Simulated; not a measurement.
**NaNiO2 (R-3m): equation of state**

Method: DFT PBE+U (U_eff = 6.2 eV on Ni 3d), scalar-relativistic, plane waves, PAW.

## 1. The starting structure

Symmetry: R-3m, No. 166, trigonal system. The conventional cell has a = 3.027 Å, b = 3.027 Å, c = 15.964 Å, α = 90.00°, β = 90.00°, γ = 120.00°. Na (site symmetry -3m) has 6 O at 2.38 Å as nearest neighbours. Ni (site symmetry -3m) is surrounded by 6 O at 2.04 Å. O (site symmetry 3m) is surrounded by 3 Ni at 2.04 Å and 3 Na at 2.38 Å.

Structure file:

```cif
data_structure
_symmetry_space_group_name_H-M 'R-3m:H'
_symmetry_Int_Tables_number 166
_cell_length_a 3.0269
_cell_length_b 3.0269
_cell_length_c 15.9643
_cell_angle_alpha 90.000
_cell_angle_beta 90.000
_cell_angle_gamma 120.000
_cell_volume 126.67
loop_
_atom_site_label
_atom_site_type_symbol
_atom_site_symmetry_multiplicity
_atom_site_Wyckoff_symbol
_atom_site_fract_x
_atom_site_fract_y
_atom_site_fract_z
_atom_site_occupancy
Na1 Na 3 b 0.66667 0.33333 0.83333 1
Ni1 Ni 3 a 0.00000 0.00000 0.00000 1
O1 O 6 c 0.33333 0.66667 0.93420 1
```

This cell comes from an earlier session at PBE+U (U_eff = 6.2 eV on Ni 3d): 10.556 Å³/atom at 0.01 GPa, on a 12×12×12 mesh.

Volume factors to run: 0.980, 1.020, 0.960, 1.040.

## 2. Scaling the volume by 0.980

Input file input.yaml:

```yaml
crystal:
  lattice:
    - [1.5032978819, 0.8679294368, 5.2857107982]
    - [-1.5032978819, 0.8679294368, 5.2857107982]
    - [0.0, -1.7358588735, 5.2857107982]
  atoms:
    - { symbol: Na, position: [0.5, 0.5, 0.5] }
    - { symbol: Ni, position: [0.0, 0.0, 0.0], spin: 1.56 }
    - { symbol: O, position: [0.2675309381, 0.2675309381, 0.2675309381] }
    - { symbol: O, position: [0.7324690619, 0.7324690619, 0.7324690619] }
basis:
  ecutwfc: 420
  ecutrho_ratio: 4
kpoints:
  mp_grid: { grid: [12, 12, 12] }
hamiltonian:
  xc: pbe
  hubbard:
    sites:
      - { species: Ni, l: d, u_eff: 6.2, starting_ns: start.occupation_matrices }
    ns_hold: { iters: 6 }
scf:
  occupations: { method: gaussian, width: 0.05 }
  lower_state_search: "off"
output:
  forces: true
  stress: true
  eigenvalues: true
  populations: true
magnetization:
  spin_polarized: true
relax:
  f_tol: 0.01
  max_steps: 40
  cell: { stress_tol: 0.1, fix: [volume] }
```

The open shells start from the occupation matrices of the run at the neighbouring geometry (file start.occupation_matrices).

The run is started by

```
$ dft run input.yaml --threads 4 --pin off --max-ram 10240MiB --backend cpu --events-out ev --progress --plain --runs-dir out
```

What time and memory should one allow on 4 threads of Intel Xeon Platinum 8375C at 2.90GHz (Ice Lake), shared host?

About 30 s, with a peak of 0.81 GiB.
